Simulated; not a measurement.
# Mn3B: a trial structure relaxed

Where does Mn3B go from the start given, A15 type (Pm-3n, No. 223)?

Program: an electronic-structure code. Level of theory: DFT PBE, scalar-relativistic, plane waves, PAW. These are calculated values, not measurements.

## 1. The system as given

Symmetry: Pm-3n, No. 223, cubic system. Conventional cell: a = 4.553 Å, b = 4.553 Å, c = 4.553 Å, α = 90.00°, β = 90.00°, γ = 90.00°. Mn (site symmetry -4m2) is surrounded by 2 Mn at 2.28 Å and 4 B at 2.55 Å. Around B (site symmetry m-3) lie 12 Mn at 2.55 Å.

Structure file:

```cif
data_structure
_symmetry_space_group_name_H-M 'Pm-3n'
_symmetry_Int_Tables_number 223
_cell_length_a 4.5535
_cell_length_b 4.5535
_cell_length_c 4.5535
_cell_angle_alpha 90.000
_cell_angle_beta 90.000
_cell_angle_gamma 90.000
_cell_volume 94.41
loop_
_atom_site_label
_atom_site_type_symbol
_atom_site_symmetry_multiplicity
_atom_site_Wyckoff_symbol
_atom_site_fract_x
_atom_site_fract_y
_atom_site_fract_z
_atom_site_occupancy
Mn1 Mn 6 c 0.00000 0.50000 0.25000 1
B1 B 2 a 0.00000 0.00000 0.00000 1
```

## 2. Quick check of gap, pressure and forces

Contents of input.yaml:

```yaml
crystal:
  lattice:
    - [4.5534912667, 0.0, 0.0]
    - [0.0, 4.5534912667, 0.0]
    - [0.0, 0.0, 4.5534912667]
  atoms:
    - { symbol: Mn, position: [0.0, 0.5, 0.25], spin: 4.0 }
    - { symbol: Mn, position: [0.0, 0.5, 0.75], spin: 4.0 }
    - { symbol: Mn, position: [0.25, 0.0, 0.5], spin: 4.0 }
    - { symbol: Mn, position: [0.75, 0.0, 0.5], spin: 4.0 }
    - { symbol: Mn, position: [0.5, 0.75, 0.0], spin: 4.0 }
    - { symbol: Mn, position: [0.5, 0.25, 0.0], spin: 4.0 }
    - { symbol: B, position: [0.0, 0.0, 0.0] }
    - { symbol: B, position: [0.5, 0.5, 0.5] }
basis:
  ecutwfc: 420
kpoints:
  mp_grid: { grid: [4, 4, 4] }
hamiltonian:
  xc: pbe
scf:
  occupations: { method: gaussian, width: 0.1 }
  lower_state_search: "off"
output:
  forces: true
  stress: true
  eigenvalues: true
  populations: true
magnetization:
  spin_polarized: true
```

The run is started by

```sh
dft run input.yaml --threads 1 --pin off --max-ram 2560MiB --backend cpu --events-out ev --progress --plain --runs-dir out
```

Output, shortened:

```text
[...]
SCF converged after 19 iterations
Magnetization: 3.1888 μB (49.5944 up, 46.4056 down)
Absolute magnetization: 3.6973 μB (∫|ρ↑−ρ↓|, with the PAW one-centre terms)
Spin contamination: 0.0528 ħ² per cell (⟨S²⟩ above its minimum at these occupations)
[...]
Free energy (F): -23702.325797 eV
[...]
E sigma→0 (E₀):  -23702.301067 eV
Entropy (-TS):   -0.049460 eV (-6.183 meV/atom)
Fermi energy:    15.169564 eV
[...]
--- Forces (eV/Å), atoms counted from 1 ---
  atom   1  Mn     0.00000000     0.00000000     0.00000000
  atom   2  Mn     0.00000000     0.00000000     0.00000000
  atom   3  Mn    -0.00000000     0.00000000     0.00000000
  atom   4  Mn    -0.00000000    -0.00000000     0.00000000
  atom   5  Mn    -0.00000000    -0.00000000     0.00000000
  atom   6  Mn     0.00000000     0.00000000     0.00000000
  atom   7  B      0.00000000     0.00000000     0.00000000
  atom   8  B      0.00000000     0.00000000     0.00000000
[...]
--- Stress (GPa, compression-positive) ---
      -40.354126       0.000000       0.000000
       -0.000000     -40.354126       0.000000
        0.000000       0.000000     -40.354126
  P = ⅓ Tr σ = -40.3541 GPa (-403.541 kbar)
--- Band table (eV; the first three rows and the last of 20) ---
[...]
--- Löwdin populations: 8 sites ---
  site symbol       q [e]    m [muB]
     0     Mn     14.5430     0.5859
     1     Mn     14.5430     0.5859
     2     Mn     14.5430     0.5859
     3     Mn     14.5430     0.5859
     4     Mn     14.5430     0.5859
     5     Mn     14.5430     0.5859
     6      B      3.9777    -0.1303
     7      B      3.9777    -0.1303
  spilling = 0.008196 (of n_electrons = 96.000000)
```

Run time: 14 s. Hardware: 1 thread of Intel Xeon Platinum 8488C (Sapphire Rapids), shared host; peak memory 0.46 GiB.

By site:

| atom | moment in the atom's sphere (μB) | Löwdin electrons |
| --- | --- | --- |
| Mn1 | 0.55 | 14.54 |
| Mn2 | 0.55 | 14.54 |
| Mn3 | 0.55 | 14.54 |
| Mn4 | 0.55 | 14.54 |
| Mn5 | 0.55 | 14.54 |
| Mn6 | 0.55 | 14.54 |
| B7 | -0.08 | 3.98 |
| B8 | -0.08 | 3.98 |

The Löwdin counts miss 0.79 of the 96 electrons, which the atomic orbitals do not span, so they are no charges.

The probe gives pressure -40.4 GPa, largest force 0.00 eV/Å, gap on this mesh none (metal). With stress or forces this large, a rough relaxation on a coarse mesh goes ahead of the careful one.

## 3. A loose first relaxation

Contents of input.yaml:

```yaml
crystal:
  lattice:
    - [4.5534912667, 0.0, 0.0]
    - [0.0, 4.5534912667, 0.0]
    - [0.0, 0.0, 4.5534912667]
  atoms:
    - { symbol: Mn, position: [0.0, 0.5, 0.25], spin: 0.61 }
    - { symbol: Mn, position: [0.0, 0.5, 0.75], spin: 0.61 }
    - { symbol: Mn, position: [0.25, 0.0, 0.5], spin: 0.61 }
    - { symbol: Mn, position: [0.75, 0.0, 0.5], spin: 0.61 }
    - { symbol: Mn, position: [0.5, 0.75, 0.0], spin: 0.61 }
    - { symbol: Mn, position: [0.5, 0.25, 0.0], spin: 0.61 }
    - { symbol: B, position: [0.0, 0.0, 0.0] }
    - { symbol: B, position: [0.5, 0.5, 0.5] }
basis:
  ecutwfc: 420
kpoints:
  mp_grid: { grid: [4, 4, 4] }
hamiltonian:
  xc: pbe
scf:
  occupations: { method: gaussian, width: 0.1 }
  lower_state_search: "off"
output:
  forces: true
  stress: true
  eigenvalues: true
  populations: true
magnetization:
  spin_polarized: true
relax:
  adjacent_minimum: "off"
  f_tol: 0.04
  max_steps: 70
  cell: { stress_tol: 0.4 }
```

The run is started by

```sh
dft run input.yaml --threads 1 --pin off --max-ram 2560MiB --backend cpu --events-out ev --progress --plain --runs-dir out
```

Output:

```text
Warning: RAYON_NUM_THREADS=1 ignored (pool sized by the plan → 1); use --threads N
Engine: dft, x86_64-unknown-linux-gnu
Pseudopotentials: kind: paw
Pseudopotential: Mn, paw, valence charge 15, recommended cutoff 420 eV (normal), Mn.paw
Pseudopotential: B, paw, valence charge 3, recommended cutoff 420 eV (normal), B.paw
Functional definition: PBE
  parameter kappa = 0.804
  parameter beta = 0.06672455060314922
  exchange = pbe_x(kappa = kappa, mu = beta*pi^2/3)
  correlation = pbe_c(beta = beta)
Crystal: 8 atoms, lattice volume = 94.413 Å³
Basis set: ecut = 420 eV, 1839 PW (Γ), exchange–correlation on 64×64×64 points (8 copies of the dense FFT grid, shifted against one another)
Bands: 60, of which v1, the nominal top of the filled ones, is band 48 counted from 1 (47 counted from 0)
Symmetry: 48 space group operations
Space group: Pm-3n (ITA 223), of the structure as read, at distance tolerance 4.6e-5 Å
Magnetic group: BNS 223.104 (UNI 1606), of the structure as read, at distance tolerance 4.6e-5 Å
k-points: 10 of 64
Non-local potential: Mn, projectors of the file, l = 0: 3, l = 1: 2, l = 2: 3, l = 3: 1
Non-local potential: B, projectors of the file, l = 0: 2, l = 1: 2, l = 2: 1
PAW form: soft (Blöchl's): semilocal exchange-correlation on the pseudo side does not see the compensation charge
PAW one-centre angular grid: Mn, 590 points (default); XC on 64 Gauss nodes
PAW one-centre angular grid: B, 110 points (default); XC on 64 Gauss nodes
Initial density: superposition of atomic densities (chi_scale 0.1, normalization cell)
Starting moments: Σ|m| = 3.66 μB on 6 of 8 sites
Initial wavefunctions: pseudopotential atomic-orbital guess
Functional: x = pbe(κ = 0.804, μ = 0.2195149727645171), c = pbe(β = 0.06672455060314922)
SCF iter   1: F=—  HF=-23703.195526 eV  |F-HF|=—  |Δ(HF+E_count)|=         —  Δρ=4.37e-2 (↑4.37e-2 ↓3.40e-2)  dr2=3.66e0  dr2_m=9.75e-2  M=2.807 μB ∫|m|=2.955 μB  β_m=0.30  ethr=3.10e-3  ⟨swp⟩=5.8  Hψ=3682  notcnv=0
preconditioner: auto → Kerker (q_TF=auto, 2.736 Å⁻¹)  [metal: Δε(μ)=0.031 eV  Ē_g=3.814 eV  σ=0.100 eV  W_gap=0.17  n_scr=26 (ndim 8)  ℏωp=26.5 eV  f_vac=0.000  D(μ)=10.39/eV (n_scr^D=146)]
spin=Collinear: Kerker preconditioning applied to the charge; magnetization (m = ρ↑ − ρ↓) channel mixes plain (no charge-response kernel on spin).
SCF iter   2: F=—  HF=-23702.473628 eV  |F-HF|=—  |Δ(HF+E_count)|=   7.22e-1  Δρ=1.75e-2 (↑1.75e-2 ↓1.69e-2)  dr2=6.55e-1  dr2_m=4.39e-2  M=2.851 μB ∫|m|=3.054 μB  β_m=0.30  ethr=3.10e-3  ⟨swp⟩=2.1  Hψ=1858  notcnv=0  defer=44
SCF iter   3: F=—  HF=-23702.355128 eV  |F-HF|=—  |Δ(HF+E_count)|=   1.18e-1  Δρ=1.15e-2 (↑1.00e-2 ↓1.15e-2)  dr2=2.70e-1  dr2_m=2.35e-2  M=2.872 μB ∫|m|=3.117 μB  β_m=0.30  ethr=6.82e-4  ⟨swp⟩=2.2  Hψ=1723  notcnv=0  defer=44
SCF iter   4: F=—  HF=-23702.306720 eV  |F-HF|=—  |Δ(HF+E_count)|=   4.84e-2  Δρ=4.59e-3 (↑3.65e-3 ↓4.59e-3)  dr2=4.88e-3  dr2_m=1.34e-2  M=2.879 μB ∫|m|=3.158 μB  β_m=1.00  ethr=2.81e-4  ⟨swp⟩=2.0  Hψ=1833  notcnv=0  defer=44
SCF iter   5: F=—  HF=-23702.315952 eV  |F-HF|=—  |Δ(HF+E_count)|=   9.23e-3  Δρ=2.57e-3 (↑2.57e-3 ↓1.46e-3)  dr2=4.16e-3  dr2_m=2.37e-3  M=2.901 μB ∫|m|=3.269 μB  β_m=1.00  ethr=5.09e-6  ⟨swp⟩=2.0  Hψ=2337  notcnv=0  defer=42
SCF iter   6: F=—  HF=-23702.315454 eV  |F-HF|=—  |Δ(HF+E_count)|=   4.98e-4  Δρ=1.00e-3 (↑9.50e-4 ↓1.00e-3)  dr2=4.93e-4  dr2_m=5.40e-4  M=2.919 μB ∫|m|=3.321 μB  β_m=1.00  ethr=4.33e-6  ⟨swp⟩=2.0  Hψ=1771  notcnv=0  defer=42
SCF iter   7: F=—  HF=-23702.318323 eV  |F-HF|=—  |Δ(HF+E_count)|=   2.87e-3  Δρ=6.74e-4 (↑6.74e-4 ↓6.71e-4)  dr2=1.97e-5  dr2_m=3.84e-4  M=2.945 μB ∫|m|=3.363 μB  β_m=0.30  ethr=5.14e-7  ⟨swp⟩=2.0  Hψ=1888  notcnv=0  defer=42
Mixer restart at iter 7: flushing history
spin-set hold released at iteration 7 (site moments contracting): the magnetisation degrees of freedom join the quasi-Newton model from the next iteration; the mixer history was flushed
SCF iter   8: F=—  HF=-23702.320857 eV  |F-HF|=—  |Δ(HF+E_count)|=   2.53e-3  Δρ=9.80e-4 (↑7.59e-4 ↓9.80e-4)  dr2=4.58e-5  dr2_m=6.45e-4  M=2.963 μB ∫|m|=3.386 μB  β_m=0.51  ethr=2.05e-8  ⟨swp⟩=2.0  Hψ=2146  notcnv=0  defer=42
SCF iter   9: F=—  HF=-23702.324675 eV  |F-HF|=—  |Δ(HF+E_count)|=   3.82e-3  Δρ=1.53e-3 (↑1.53e-3 ↓7.72e-4)  dr2=5.16e-4  dr2_m=1.12e-3  M=3.033 μB ∫|m|=3.481 μB  β_m=0.82  ethr=2.05e-8  ⟨swp⟩=3.0  Hψ=2908  notcnv=0  defer=42
SCF iter  10: F=—  HF=-23702.325267 eV  |F-HF|=—  |Δ(HF+E_count)|=   5.92e-4  Δρ=1.04e-3 (↑7.12e-4 ↓1.04e-3)  dr2=8.60e-5  dr2_m=6.59e-4  M=3.076 μB ∫|m|=3.540 μB  β_m=0.75  ethr=2.05e-8  ⟨swp⟩=2.7  Hψ=2380  notcnv=0  defer=42
SCF iter  11: F=—  HF=-23702.325698 eV  |F-HF|=—  |Δ(HF+E_count)|=   4.31e-4  Δρ=4.62e-4 (↑3.13e-4 ↓4.62e-4)  dr2=1.96e-5  dr2_m=1.27e-4  M=3.138 μB ∫|m|=3.628 μB  β_m=0.96  ethr=2.05e-8  ⟨swp⟩=2.5  Hψ=2189  notcnv=0  defer=42
SCF iter  12: F=—  HF=-23702.325795 eV  |F-HF|=—  |Δ(HF+E_count)|=   9.67e-5  Δρ=1.12e-4 (↑6.10e-5 ↓1.12e-4)  dr2=1.34e-5  dr2_m=1.93e-6  M=3.183 μB ∫|m|=3.690 μB  β_m=0.91  ethr=2.04e-8  ⟨swp⟩=2.0  Hψ=2138  notcnv=0  defer=42
SCF iter  13: F=—  HF=-23702.325796 eV  |F-HF|=—  |Δ(HF+E_count)|=   1.06e-6  Δρ=3.09e-5 (↑3.09e-5 ↓1.95e-5)  dr2=1.19e-7  dr2_m=4.30e-7  M=3.188 μB ∫|m|=3.697 μB  β_m=0.96  ethr=1.40e-8  ⟨swp⟩=2.4  Hψ=1879  notcnv=0  defer=42
SCF iter  14: F=—  HF=-23702.325797 eV  |F-HF|=—  |Δ(HF+E_count)|=   7.99e-7  Δρ=1.42e-5 (↑1.42e-5 ↓1.16e-5)  dr2=3.92e-7  dr2_m=2.60e-8  M=3.189 μB ∫|m|=3.697 μB  β_m=0.98  ethr=1.04e-10  ⟨swp⟩=8.2  Hψ=5022  notcnv=0
SCF iter  15: F=-23702.325797 eV  HF=-23702.325797 eV  |F-HF|=1.06e-8  |Δ(HF+E_count)|=   1.13e-8  Δρ=3.53e-6 (↑3.53e-6 ↓2.14e-6)  dr2=1.86e-8  dr2_m=1.78e-9  M=3.189 μB ∫|m|=3.697 μB  ethr=1.04e-10  ⟨swp⟩=3.6  Hψ=4456  notcnv=0
SCF 1 converged in 15 iterations: F = -23702.325797 eV  dr2 = 1.86e-8
relax step   1: F+E_penalty+E_count = -23702.32579691 eV  Δ(F+E_penalty+E_count) = +0.000e0 eV  max|allowed force component| = 1.102e-17 eV/Å  Δτ_max = 0.0000 Å  P = -40.354 GPa  Ω = 94.413 Å³  (15 SCF iters, dr2 threshold 1.00e-7 eV, accepted)
[... 22 lines left out ...]
relax step   2: F+E_penalty+E_count = -23704.94246454 eV  Δ(F+E_penalty+E_count) = -2.617e0 eV  max|allowed force component| = 5.800e-17 eV/Å  Δτ_max = 0.0000 Å  P = -19.666 GPa  Ω = 81.268 Å³  energy of the carried Pulay correction = +7.219e-3 eV  (11 SCF iters, dr2 threshold 8.00e-7 eV, accepted)
[... 15 lines left out ...]
relax step   3: F+E_penalty+E_count = -23705.20723526 eV  Δ(F+E_penalty+E_count) = -2.648e-1 eV  max|allowed force component| = 5.128e-17 eV/Å  Δτ_max = 0.0000 Å  P = +14.761 GPa  Ω = 71.804 Å³  energy of the carried Pulay correction = +1.313e-2 eV  (8 SCF iters, dr2 threshold 8.00e-7 eV, accepted)
[... 15 lines left out ...]
relax step   4: F+E_penalty+E_count = -23705.35161923 eV  Δ(F+E_penalty+E_count) = -1.444e-1 eV  max|allowed force component| = 4.828e-17 eV/Å  Δτ_max = 0.0000 Å  P = -0.128 GPa  Ω = 75.148 Å³  energy of the carried Pulay correction = +1.096e-2 eV  (8 SCF iters, dr2 threshold 8.00e-7 eV, accepted)
[... 12 lines left out ...]
relax step   5: F+E_penalty+E_count = -23705.34358935 eV  Δ(F+E_penalty+E_count) = +8.030e-3 eV  max|allowed force component| = 6.019e-17 eV/Å  Δτ_max = 0.0000 Å  P = -0.168 GPa  Ω = 75.148 Å³  stress off target by 1.68e-1 GPa  SCF on the basis re-selected at this cell (its energy is not comparable with the rows above)  (6 SCF iters)
basis re-selected at this cell: Δ(F+E_penalty+E_count) = +8.030e-3 eV, ΔP = -0.040 GPa vs the last step (what re-selecting the basis moved, of the pressure what is left beyond the Pulay correction that the steps carried, after the strain that the cell walked since its last selection, with what the two solves' SCF thresholds leave and, on support functions, any second-order correction that the steps lacked; it is no measure of the basis error at this ecutwfc). The dense FFT grid was sized anew with the basis: this SCF ran on 30×30×30 points, the steps before it on 32×32×32, so part of this shift can come from that change (see relax.cell in the input reference). This SCF's stress stands 1.68e-1 GPa from its target on what of the cell is left free (relax.cell.stress_tol is 4.00e-1 GPa) and its largest allowed force component is 6.02e-17 eV/Å (relax.f_tol is 4.00e-2 eV/Å): within both
SCF converged after 6 iterations
Magnetization: 1.5950 μB (48.7975 up, 47.2025 down)
Absolute magnetization: 1.7098 μB (∫|ρ↑−ρ↓|, with the PAW one-centre terms)
Spin contamination: 0.0087 ħ² per cell (⟨S²⟩ above its minimum at these occupations)
Per-site moments (μB) at R_I (Å): [(0.2585378812127774, 0.8703619311921906), (0.2585378812127774, 0.8703619311921906), (0.2585378812127772, 0.8703619311921909), (0.2585378812127773, 0.8703619311921909), (0.2585378812127774, 0.8703619311921909), (0.2585378812127771, 0.8703619311921909), (-0.018959377011850537, 0.9730942215868665), (-0.01895937701185068, 0.9730942215868665)]
Free energy (F): -23705.343589 eV
Harris-Foulkes:  -23705.343589 eV  (|F-HF|=7.64e-11)
Internal energy: -23705.306256 eV  (E = F + TS)
E sigma→0 (E₀):  -23705.324923 eV
Entropy (-TS):   -0.037333 eV (-4.667 meV/atom)
Fermi energy:    20.087596 eV
--- Per-component energies (eV) ---
  E_band       = -942.829153
  E_kinetic    = 1956.972725
  E_local      = -10390.516550  (includes V_loc(G=0)·N_el)
  E_nonlocal   = 1445.747679
  E_hartree    = 4393.837271
  E_xc         = -760.748610
  E_vxc        = -969.263455  (∫ρ·V_xc dr)
  E_paw        = -7941.442866  (= ΣΔE_a)
  E_vpaw       = -1773.444447  (= ΣTr[D̂ρ^β])
  E_aug_tail   = -0.000060  (compensation charges beyond the density's cutoff)
  E_ewald      = -12409.155846
  E_smearing   = -0.037333  (= −TS)
  E_closure    = 0.000000  (closes the sum)
  Σ components = -23705.343589   (vs F -23705.343589, Δ=0.00e0)
--- Forces (eV/Å), atoms counted from 1 ---
  atom   1  Mn     0.00000000    -0.00000000     0.00000000
  atom   2  Mn    -0.00000000     0.00000000    -0.00000000
  atom   3  Mn     0.00000000     0.00000000    -0.00000000
  atom   4  Mn     0.00000000    -0.00000000     0.00000000
  atom   5  Mn     0.00000000    -0.00000000    -0.00000000
  atom   6  Mn    -0.00000000     0.00000000     0.00000000
  atom   7  B     -0.00000000     0.00000000     0.00000000
  atom   8  B     -0.00000000     0.00000000    -0.00000000
  max |Σ_I F_I| component: 2.04e-17 eV/Å
--- Stress (GPa, compression-positive) ---
       -0.168085      -0.000000       0.000000
       -0.000000      -0.168085       0.000000
        0.000000       0.000000      -0.168085
  P = ⅓ Tr σ = -0.1681 GPa (-1.681 kbar)
--- Band table (eV; the first three rows and the last of 20) ---
  k-point 0 ↑: bands = ["-59.9384", "-59.8435", "-59.8435", "-59.5839", "-59.5839", "-59.5839", "-29.5607", "-29.5607", "-29.4166", "-28.6975", "-28.6975", "-28.6975", "-28.3652", "-28.3652", "-28.3652", "-28.3519", "-28.3519", "-28.3519", "-28.2658", "-28.2658", "-28.2658", "-27.9029", "-27.9029", "-27.9029", "8.8185", "11.9221", "14.7736", "14.7736", "14.7736", "15.2385", "15.2385", "15.2385", "15.3157", "15.3157", "15.8100", "16.3399", "16.3399", "16.3399", "17.1030", "17.7772", "17.7772", "17.7772", "18.0291", "18.0291", "20.0286", "20.0286", "20.0286", "20.7670", "20.7670", "20.9194", "20.9194", "20.9194", "20.9302", "20.9302", "20.9302", "22.6820", "22.7376", "22.7376", "22.7376", "22.9398"]
[... 3 lines left out ...]
--- Relaxed structure (4 steps of the walk, 4 accepted, 1 SCFs on fresh bases) ---
  F+E_penalty+E_count = -23705.34358935 eV   max|allowed force component| = 6.019e-17 eV/Å   (the final SCF, on the basis selected at the relaxed cell)
  cell:  # Å, volume = 75.1481 Å³
    - [4.21993663608335, -1.3000027124613842e-33, 7.703719777548943e-34]
    - [-1.3000027124613842e-33, 4.21993663608335, 2.5679065925163143e-34]
    - [7.703719777548943e-34, 2.5679065925163143e-34, 4.219936636083349]
  atoms:
    - { symbol: Mn, position: [-7.941453878993068e-35, 0.5, 0.25] }
    - { symbol: Mn, position: [-9.527541754963941e-35, 0.5, 0.7500000000000001] }
    - { symbol: Mn, position: [0.25, -7.093337445314193e-35, 0.5] }
    - { symbol: Mn, position: [0.7500000000000001, 3.480581727824976e-35, 0.5] }
    - { symbol: Mn, position: [0.5, 0.7500000000000001, 7.655076901387226e-36] }
    - { symbol: Mn, position: [0.5, 0.25, 4.956524612408925e-37] }
    - { symbol: B, position: [3.5136252252410366e-35, -1.1455079104234099e-35, -1.6356531220949655e-35] }
    - { symbol: B, position: [0.5, 0.5, 0.5] }
--- Löwdin populations: 8 sites ---
  site symbol       q [e]    m [muB]
     0     Mn     14.5654     0.2799
     1     Mn     14.5654     0.2799
     2     Mn     14.5654     0.2799
     3     Mn     14.5654     0.2799
     4     Mn     14.5654     0.2799
     5     Mn     14.5654     0.2799
     6      B      3.9627    -0.0337
     7      B      3.9627    -0.0337
  spilling = 0.007108 (of n_electrons = 96.000000)
```

It took 43 s on 1 thread of Intel Xeon Platinum 8488C (Sapphire Rapids), shared host; peak memory 0.48 GiB.

Step by step:

```csv
step,energy from step 1 (eV/cell),largest force component (eV/Å),pressure (GPa),volume (Å³)
1,0.0000,0.0000,-40.35,94.41
2,-2.6167,0.0000,-19.67,81.27
3,-2.8814,0.0000,14.76,71.80
4,-3.0258,0.0000,-0.13,75.15
5,-3.0178,0.0000,-0.17,75.15
```

Step 1 is the start. Step 5 repeats the geometry before it on a plane-wave basis chosen anew for that cell, so its energy need not be comparable with the rows above.

|  | before | after | change |
| --- | --- | --- | --- |
| a (Å) | 4.553 | 4.220 | -7.3 % |
| b (Å) | 4.553 | 4.220 | -7.3 % |
| c (Å) | 4.553 | 4.220 | -7.3 % |
| volume (Å³/atom) | 11.80 | 9.39 | -20.4 % |
| shortest distance (Å) | 2.277 | 2.110 | -7.3 % |
| space group (0.01 Å) | Pm-3n | Pm-3n | same |

The run keeps the 48 symmetry operations of the start, so it could not have lowered the symmetry.

Per atom:

| atom | moment in the atom's sphere (μB) | Löwdin electrons |
| --- | --- | --- |
| Mn1 | 0.26 | 14.57 |
| Mn2 | 0.26 | 14.57 |
| Mn3 | 0.26 | 14.57 |
| Mn4 | 0.26 | 14.57 |
| Mn5 | 0.26 | 14.57 |
| Mn6 | 0.26 | 14.57 |
| B7 | -0.02 | 3.96 |
| B8 | -0.02 | 3.96 |

The Löwdin counts miss 0.68 of the 96 electrons, which the atomic orbitals do not span, so they are no charges.

[end of part 1 of 2]
